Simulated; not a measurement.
# LaPb3 (AuCu3 type): Hubbard U from linear response


Program: an electronic-structure code. Level of theory: DFT with U by linear response, scalar-relativistic, plane waves, PAW. These are calculated values, not measurements.

### Step 1. The starting structure

It takes space group Pm-3m (No. 221, cubic). The conventional cell has a = 4.906 Å, b = 4.906 Å, c = 4.906 Å, α = 90.00°, β = 90.00°, γ = 90.00°. La (site symmetry m-3m) is surrounded by 12 Pb at 3.47 Å. Pb (site symmetry 4/mmm) has 4 La at 3.47 Å and 8 Pb at 3.47 Å as nearest neighbours.

Structure file:

```cif
data_structure
_symmetry_space_group_name_H-M 'Pm-3m'
_symmetry_Int_Tables_number 221
_cell_length_a 4.9060
_cell_length_b 4.9060
_cell_length_c 4.9060
_cell_angle_alpha 90.000
_cell_angle_beta 90.000
_cell_angle_gamma 90.000
_cell_volume 118.08
loop_
_atom_site_label
_atom_site_type_symbol
_atom_site_symmetry_multiplicity
_atom_site_Wyckoff_symbol
_atom_site_fract_x
_atom_site_fract_y
_atom_site_fract_z
_atom_site_occupancy
La1 La 1 a 0.00000 0.00000 0.00000 1
Pb1 Pb 3 c 0.00000 0.50000 0.50000 1
```

An earlier run on this cell at PBE gave 2.26 GPa at 29.520 Å³/atom (6×6×6 mesh), a metal on this mesh.

The cell stays fixed from here on.

### Step 2. PBE, one shot, started from U = 0, 2×2×2 q-mesh, all-electron orthogonalised atomic projectors

The input, input.yaml:

```yaml
crystal:
  lattice:
    - [4.9059984847, 0.0, 0.0]
    - [0.0, 4.9059984847, 0.0]
    - [0.0, 0.0, 4.9059984847]
  atoms:
    - { symbol: La, position: [0.0, 0.0, 0.0] }
    - { symbol: Pb, position: [0.0, 0.5, 0.5] }
    - { symbol: Pb, position: [0.5, 0.5, 0.0] }
    - { symbol: Pb, position: [0.5, 0.0, 0.5] }
basis:
  ecutwfc: 420
  ecutrho_ratio: 4
kpoints:
  mp_grid: { grid: [6, 6, 6] }
hamiltonian:
  xc: pbe
  hubbard:
    sites: [{ species: La, l: f, u_eff: linear-response }]
    lr: { qmesh: [2, 2, 2] }
scf:
  occupations: { method: gaussian, width: 0.05 }
output:
  forces: true
  stress: true
  eigenvalues: true
  populations: true
  hubbard: { sites: [{ species: La, l: f }] }
  dos: { projected: true, de: 0.02 }
  write_density: true
  write_potential: true
  elf: true
  volumetric_format: npy
```

Command:

```console
> dft run input.yaml --threads 4 --pin off --max-ram 6144MiB --backend cpu --events-out ev --progress --plain --runs-dir out
```

What it wrote:

```text
Warning: output.stress: scf.convergence.dr2_threshold = 1e-7 eV (the SCF's general default) is looser than the 4e-10 eV advised for a printed stress (1e-10 eV for each atom of the cell: 4). What an SCF threshold leaves in a stress goes as its square root, and in the free energy as the threshold itself, and one threshold admits the most on a small cell: of the crystals measured, under no hybrid functional and no lock of the moments, on runs that ended without the residual-converged pass, on stresses that held no estimate of that error, the worst erred by over 100 MPa in a component at 1e-7 eV an atom and by under 5 at 1e-10. Set scf.convergence.dr2_threshold to 4e-10 eV or tighter. The threshold is an SCF's pass mark: one that does not reach it within its budget of iterations ends unconverged, or closes short of it on a stop that the run arms, and scf.convergence.dr2_threshold's page says what that costs each kind of run
Warning: RAYON_NUM_THREADS=4 ignored (pool sized by the plan → 4); use --threads N
La: projections on atomic orbitals take those of the free atom [Kr 4d10] 4f0 5s2 5p6 5d1 6s2, of charge +0.00 (hamiltonian.pseudopotentials.projection_atoms); the dataset's partial waves leave at most 1.9e-5 of an orbital's norm unspanned inside its sphere
Pb: projections on atomic orbitals take those of the free atom [Xe 4f14] 5d10 6s2 6p2, of charge +0.00 (hamiltonian.pseudopotentials.projection_atoms); the dataset's partial waves leave at most 2.1e-5 of an orbital's norm unspanned inside its sphere
Engine: dft, x86_64-unknown-linux-gnu
Pseudopotentials: kind: paw
Pseudopotential: La, paw, valence charge 11, recommended cutoff 420 eV (normal), La.paw
Pseudopotential: Pb, paw, valence charge 14, recommended cutoff 420 eV (normal), Pb.paw
Functional definition: PBE
  parameter kappa = 0.804
  parameter beta = 0.06672455060314922
  exchange = pbe_x(kappa = kappa, mu = beta*pi^2/3)
  correlation = pbe_c(beta = beta)
davidson cushion auto → on  (block headroom 5 < Hubbard manifold empty extent 7; pin scf.eigensolver.cushion to override)
LR-U cycle 1: input U_eff = [0.000] eV
Crystal: 4 atoms, lattice volume = 118.082 Å³
Basis set: ecut = 420 eV, 2325 PW (Γ), exchange–correlation on 72×72×72 points (8 copies of the dense FFT grid, shifted against one another)
Bands: 32, of which v1, the nominal top of the filled ones, is band 27 counted from 1 (26 counted from 0)
Symmetry: 48 space group operations
Space group: Pm-3m (ITA 221), of the structure as read, at distance tolerance 4.9e-5 Å
k-points: 20 of 216
Non-local potential: La, projectors of the file, l = 0: 3, l = 1: 2, l = 2: 2, l = 3: 3
Non-local potential: Pb, projectors of the file, l = 0: 2, l = 1: 2, l = 2: 2, l = 3: 2
PAW form: soft (Blöchl's): semilocal exchange-correlation on the pseudo side does not see the compensation charge
PAW one-centre angular grid: La, 590 points (default); XC on 64 Gauss nodes
PAW one-centre angular grid: Pb, 590 points (default); XC on 64 Gauss nodes
Initial density: superposition of atomic densities (chi_scale 0.1, normalization cell, long waves kept (reshape's long-wave potential 0.00 eV rms))
Initial wavefunctions: pseudopotential atomic-orbital guess
Functional: x = pbe(κ = 0.804, μ = 0.2195149727645171), c = pbe(β = 0.06672455060314922)
SCF iter   1: F=—  HF=-41975.744822 eV  |F-HF|=—  |Δ(HF+E_count)|=         —  Δρ=1.59e-1  dr2=6.56e1  ethr=1.00e-1  ⟨swp⟩=3.0  Hψ=1786  notcnv=0
preconditioner: auto → Kerker (q_TF=auto, 2.387 Å⁻¹)  [metal: Δε(μ)=0.007 eV  Ē_g=11.228 eV  σ=0.050 eV  W_gap=0.08  n_scr=26 (ndim 8)  ℏωp=24.4 eV  f_vac=0.000  D(μ)=17.71/eV (n_scr^D=256)]
iter 2 solved again at ethr=8.86e-3 eV; its pass at ethr=1.00e-1 eV (dr2=4.70e0 eV) is discarded
SCF iter   2: F=—  HF=-41973.774132 eV  |F-HF|=—  |Δ(HF+E_count)|=    1.97e0  Δρ=6.68e-2  dr2=4.86e0  ethr=8.86e-3  ⟨swp⟩=6.0  Hψ=3428  notcnv=0  defer=5
preconditioner: auto → Resta (q_TF=auto, 2.387 Å⁻¹)  ε∞=3.7  [insulator: Δε(μ)=0.076 eV  Ē_g=14.913 eV  σ=0.050 eV  W_gap=0.71  n_scr=26 (ndim 8)  ℏωp=24.4 eV  f_vac=0.000  D(μ)=3.37/eV (n_scr^D=26)  ε∞_Penn≈3.7]
SCF iter   3: F=—  HF=-41972.276678 eV  |F-HF|=—  |Δ(HF+E_count)|=    1.50e0  Δρ=4.56e-2  dr2=2.34e0  ethr=8.86e-3  ⟨swp⟩=2.6  Hψ=1436  notcnv=0  defer=6
SCF iter   4: F=—  HF=-41971.106920 eV  |F-HF|=—  |Δ(HF+E_count)|=    1.17e0  Δρ=7.56e-3  dr2=9.46e-2  ethr=4.42e-3  ⟨swp⟩=5.9  Hψ=1956  notcnv=0  defer=47
SCF iter   5: F=—  HF=-41971.094635 eV  |F-HF|=—  |Δ(HF+E_count)|=   1.23e-2  Δρ=3.86e-3  dr2=2.27e-2  ethr=1.78e-4  ⟨swp⟩=6.2  Hψ=1882  notcnv=0  defer=35
SCF iter   6: F=—  HF=-41971.088068 eV  |F-HF|=—  |Δ(HF+E_count)|=   6.57e-3  Δρ=4.27e-4  dr2=2.26e-4  ethr=4.28e-5  ⟨swp⟩=5.8  Hψ=1970  notcnv=0  defer=33
SCF iter   7: F=—  HF=-41971.088125 eV  |F-HF|=—  |Δ(HF+E_count)|=   5.67e-5  Δρ=1.88e-4  dr2=7.21e-5  ethr=4.26e-7  ⟨swp⟩=5.5  Hψ=2149  notcnv=0
SCF iter   8: F=—  HF=-41971.088120 eV  |F-HF|=—  |Δ(HF+E_count)|=   4.67e-6  Δρ=1.65e-4  dr2=5.14e-5  ethr=1.36e-7  ⟨swp⟩=2.0  Hψ=1313  notcnv=0
SCF iter   9: F=—  HF=-41971.088108 eV  |F-HF|=—  |Δ(HF+E_count)|=   1.27e-5  Δρ=6.72e-5  dr2=7.62e-6  ethr=9.70e-8  ⟨swp⟩=3.2  Hψ=1367  notcnv=0
[... 3 lines left out ...]
SCF iter  13: F=—  HF=-41971.088106 eV  |F-HF|=—  |Δ(HF+E_count)|=  1.16e-10  Δρ=2.53e-7  dr2=2.29e-10  ethr=1.42e-12  ⟨swp⟩=4.9  Hψ=2019  notcnv=0
SCF iter  14: F=-41971.088106 eV  HF=-41971.088106 eV  |F-HF|=3.64e-11  |Δ(HF+E_count)|=  6.55e-11  Δρ=4.01e-8  dr2=5.07e-12  ethr=1.00e-12  ⟨swp⟩=2.5  Hψ=1325  notcnv=0
SCF 1 converged in 14 iterations: F = -41971.088106 eV  dr2 = 5.07e-12
LR-U reference ψ shed before the perturbed-orbit SCFs — 0.02 GiB of wavefunction and exchange-operator storage released
NSCF: frozen V_eff on 20 k-points
NSCF: frozen V_eff on 80 k-points
DFPT response loops at q = (0, 0, -0.5) (fractional): preconditioner auto → Kerker (q_TF=auto, 2.387 Å⁻¹) (partly filled bands, converged f_vac=0.000); β = 1.00, the filter's whole step (`scf.mixing.beta` (0.50) is not read by the response loops under this deck's `scf.mixing.preconditioner`; to damp them name `kerker` or `kerker_dos`, under which they read `scf.mixing.beta`, and type it under 1.00, their step now; both keys bind the ground state too); Broyden in place of MSR1
NSCF: frozen V_eff on 80 k-points
DFPT response loops at q = (0, -0.5, -0.5) (fractional): mixed as the last ones told, above
NSCF: frozen V_eff on 20 k-points
DFPT response loops at q = (0, 0, 0) (fractional): mixed as the last ones told, above
NSCF: frozen V_eff on 40 k-points
DFPT response loops at q = (-0.5, -0.5, -0.5) (fractional): mixed as the last ones told, above
LR-U cycle 1: largest |computed − input| of the U and V asked for = 3.9408 eV
LR-U result after 1 cycle(s), on the 2×2×2 q mesh at shift [0, 0, 0]:
  orbit [0]: n₀ = 0.2108, χ₀ = -0.1604 eV⁻¹, χ = -0.0983 eV⁻¹, U = 3.941 eV (written back: yes)
  q = [0.0000, 0.0000, 0.0000], weight 0.1250: sites [0] shifted on 20 pairs of k-points with 32 bands, 4 passes, the loops' stops and last bands leave some 3.6e-5 eV⁻¹ in χ
  q = [0.0000, 0.0000, -0.5000], weight 0.3750: sites [0] shifted on 40 pairs of k-points with 32 bands, 4 passes, the loops' stops and last bands leave some 4.3e-5 eV⁻¹ in χ
  q = [0.0000, -0.5000, -0.5000], weight 0.3750: sites [0] shifted on 40 pairs of k-points with 32 bands, 4 passes, the loops' stops and last bands leave some 2.9e-5 eV⁻¹ in χ
  q = [-0.5000, -0.5000, -0.5000], weight 0.1250: sites [0] shifted on 20 pairs of k-points with 32 bands, 4 passes, the loops' stops and last bands leave some 2.8e-5 eV⁻¹ in χ
SCF iter   1: F=—  HF=-41973.590296 eV  |F-HF|=—  |Δ(HF+E_count)|=         —  Δρ=4.90e-2  dr2=1.15e1  ethr=3.10e-3  ⟨swp⟩=5.0  Hψ=2474  notcnv=0
preconditioner: auto → Kerker (q_TF=auto, 2.387 Å⁻¹)  [metal: Δε(μ)=0.046 eV  Ē_g=12.891 eV  σ=0.050 eV  W_gap=0.47  n_scr=26 (ndim 8)  ℏωp=24.4 eV  f_vac=0.000  D(μ)=3.94/eV (n_scr^D=26)]
SCF iter   2: F=—  HF=-41971.537933 eV  |F-HF|=—  |Δ(HF+E_count)|=    2.05e0  Δρ=2.38e-2  dr2=2.59e0  ethr=3.10e-3  ⟨swp⟩=5.0  Hψ=1683  notcnv=0  defer=19
preconditioner: auto → Resta (q_TF=auto, 2.387 Å⁻¹)  ε∞=3.9  [insulator: Δε(μ)=0.058 eV  Ē_g=14.230 eV  σ=0.050 eV  W_gap=0.54  n_scr=26 (ndim 8)  ℏωp=24.4 eV  f_vac=0.000  D(μ)=3.14/eV (n_scr^D=18)  ε∞_Penn≈3.9]
SCF iter   3: F=—  HF=-41970.858762 eV  |F-HF|=—  |Δ(HF+E_count)|=   6.79e-1  Δρ=6.46e-3  dr2=1.65e-1  ethr=3.10e-3  ⟨swp⟩=4.5  Hψ=1325  notcnv=0  defer=19
SCF iter   4: F=—  HF=-41970.817061 eV  |F-HF|=—  |Δ(HF+E_count)|=   4.17e-2  Δρ=1.26e-3  dr2=1.99e-3  ethr=3.11e-4  ⟨swp⟩=5.3  Hψ=1140  notcnv=0  defer=19
SCF iter   5: F=—  HF=-41970.817126 eV  |F-HF|=—  |Δ(HF+E_count)|=   6.52e-5  Δρ=3.96e-4  dr2=1.81e-4  ethr=3.75e-6  ⟨swp⟩=2.5  Hψ=1231  notcnv=0  defer=19
SCF iter   6: F=—  HF=-41970.817157 eV  |F-HF|=—  |Δ(HF+E_count)|=   3.05e-5  Δρ=1.02e-4  dr2=1.28e-5  ethr=3.42e-7  ⟨swp⟩=2.2  Hψ=1117  notcnv=0  defer=19
SCF iter   7: F=—  HF=-41970.817154 eV  |F-HF|=—  |Δ(HF+E_count)|=   2.92e-6  Δρ=1.03e-5  dr2=1.83e-7  ethr=2.42e-8  ⟨swp⟩=2.0  Hψ=1165  notcnv=0  defer=19
SCF iter   8: F=-41970.817154 eV  HF=-41970.817154 eV  |F-HF|=5.22e-9  |Δ(HF+E_count)|=   1.08e-7  Δρ=2.66e-6  dr2=9.20e-9  ethr=1.89e-10  ⟨swp⟩=19.6  Hψ=5765  notcnv=0
SCF 2 converged in 8 iterations: F = -41970.817154 eV  dr2 = 9.20e-9
SCF converged after 8 iterations
Free energy (F): -41970.817154 eV
Harris-Foulkes:  -41970.817154 eV  (|F-HF|=5.22e-9)
Internal energy: -41970.814886 eV  (E = F + TS)
E sigma→0 (E₀):  -41970.816020 eV
Entropy (-TS):   -0.002268 eV (-0.567 meV/atom)
Fermi energy:    12.325238 eV
--- Per-component energies (eV) ---
  E_band       = -95.622843
  E_kinetic    = 1065.467433
  E_local      = -3301.566498  (includes V_loc(G=0)·N_el)
  E_nonlocal   = 1142.015682
  E_hartree    = 1310.112910
  E_xc         = -802.785908
  E_vxc        = -547.048200  (∫ρ·V_xc dr)
  E_hubbard    = 0.172121  (on-site DFT+U / exact-exchange correction)
  E_vhub       = 0.170875  (the Hubbard potential's part of the band-sum identity)
  E_paw        = -36636.779589  (= ΣΔE_a)
  E_vpaw       = -1074.882681  (= ΣTr[D̂ρ^β])
  E_aug_tail   = 0.000144  (compensation charges beyond the density's cutoff)
  E_ewald      = -4747.451181
  E_smearing   = -0.002268  (= −TS)
  E_closure    = 0.000000  (closes the sum)
  Σ components = -41970.817154   (vs F -41970.817154, Δ=0.00e0)
--- Forces (eV/Å), atoms counted from 1 ---
  atom   1  La    -0.00000000     0.00000000    -0.00000000
  atom   2  Pb     0.00000000     0.00000000     0.00000000
  atom   3  Pb     0.00000000     0.00000000     0.00000000
  atom   4  Pb     0.00000000    -0.00000000     0.00000000
  max |Σ_I F_I| component: 1.75e-28 eV/Å
--- Stress (GPa, compression-positive) ---
        2.840952      -0.000000       0.000000
        0.000000       2.840952       0.000000
        0.000000      -0.000000       2.840952
  P = ⅓ Tr σ = 2.8410 GPa (28.410 kbar)
--- Band table (eV; the first three rows and the last of 20) ---
  k-point 0: bands = ["-21.1535", "-4.8820", "-4.8820", "-4.8820", "-4.8671", "-4.8435", "-4.8435", "-4.8435", "-4.7201", "-4.7201", "-4.6344", "-4.6344", "-4.6344", "-4.5787", "-4.5787", "-4.4416", "-4.4299", "-4.4299", "-4.4299", "1.0552", "5.3353", "5.3353", "9.8277", "9.8277", "9.8277", "13.5750", "13.5750", "13.5750", "13.6340", "13.6340", "13.7668", "13.7668"]
  k-point 1: bands = ["-21.1527", "-4.9969", "-4.9768", "-4.9768", "-4.8769", "-4.8128", "-4.8128", "-4.7905", "-4.7023", "-4.6744", "-4.6393", "-4.5783", "-4.5712", "-4.5389", "-4.5389", "-4.4561", "-4.4557", "-4.4557", "-4.4299", "1.2597", "4.8739", "5.4040", "9.8372", "9.8372", "10.2029", "11.9965", "12.7623", "12.7623", "13.7791", "13.7885", "14.7520", "14.7520"]
  k-point 2: bands = ["-21.1511", "-5.1350", "-5.0859", "-5.0859", "-4.8661", "-4.7429", "-4.7429", "-4.7418", "-4.6577", "-4.6518", "-4.6499", "-4.5780", "-4.5497", "-4.5424", "-4.5424", "-4.4937", "-4.4298", "-4.4020", "-4.4020", "1.8253", "3.8936", "5.5574", "9.8075", "9.8075", "10.8358", "11.1061", "12.4347", "12.4347", "13.8045", "13.9259", "14.6418", "15.1378"]
  k-point 19: bands = ["-21.1464", "-4.9068", "-4.9068", "-4.9068", "-4.7868", "-4.7868", "-4.7868", "-4.7625", "-4.7394", "-4.7394", "-4.7394", "-4.6154", "-4.6154", "-4.6154", "-4.5948", "-4.5948", "-4.4502", "-4.4502", "-4.4502", "3.8216", "3.8216", "3.8216", "7.8428", "9.5778", "9.5778", "9.5778", "14.7857", "14.7857", "14.8102", "15.0708", "15.0708", "15.0708"]
Occupation matrices written to <dir>
--- Löwdin populations: 4 sites ---
  site symbol       q [e]
     0     La     10.8690
     1     Pb     14.0044
     2     Pb     14.0044
     3     Pb     14.0044
  spilling = 0.002223 (of n_electrons = 53.000000)
--- Occupation matrices: 1 shell (run DFT+U table (all-electron-ortho-atomic); ε = 2.59e-4) ---
  La0 f_4F: site group Oh (m-3m)
  La0 f_4F -      Tr n = 0.0440  λ = 0.004 0.004 0.004 0.004 0.009 0.009 0.009  [4× z3 0.25 (T1u 0.75) T1u(0.75) | 3× z(x2-y2) 0.33 (T2u 1.00) T2u(1.00)]
  Tr n, λ and their labels are of the run-group-symmetrised matrices; stabiliser: 96 of 96 elements of G0×{1,Θ} (closed), max defect 3.6e-17 at τ = 5.5e-5
```

Wall time 21 s (4 threads of AMD EPYC 7B13 (Zen 3), shared host); peak memory 0.81 GiB.

Result: volume 29.520 Å³/atom, pressure 2.84 GPa, metallic.

U = χ0⁻¹ − χ⁻¹ is taken from the full response matrices; their on-site elements and the result:

```csv
shell on atoms,occupation in the state that responds,χ0 (1/eV),χ (1/eV),U (eV)
La 1,0.21,-0.16,-0.0983,3.94
```

Counts of states by energy window, in eV from the Fermi level:

```csv
from,to,total,Pb 6p,La 5d,Pb 6s
-7,-6,0.15,0.00,0.01,0.13
-6,-5,0.00,0.00,0.00,0.00
-5,-4,0.01,0.01,0.00,0.00
-4,-3,1.30,0.96,0.15,0.06
-3,-2,3.14,2.25,0.63,0.10
-2,-1,2.73,1.71,0.73,0.18
-1,0,1.89,1.09,0.51,0.16
0,1,2.40,1.30,0.66,0.23
```

Below -7 eV the file holds 5.2 more states, down to its end at -10 eV.

(Continued in part 2 of 4.)
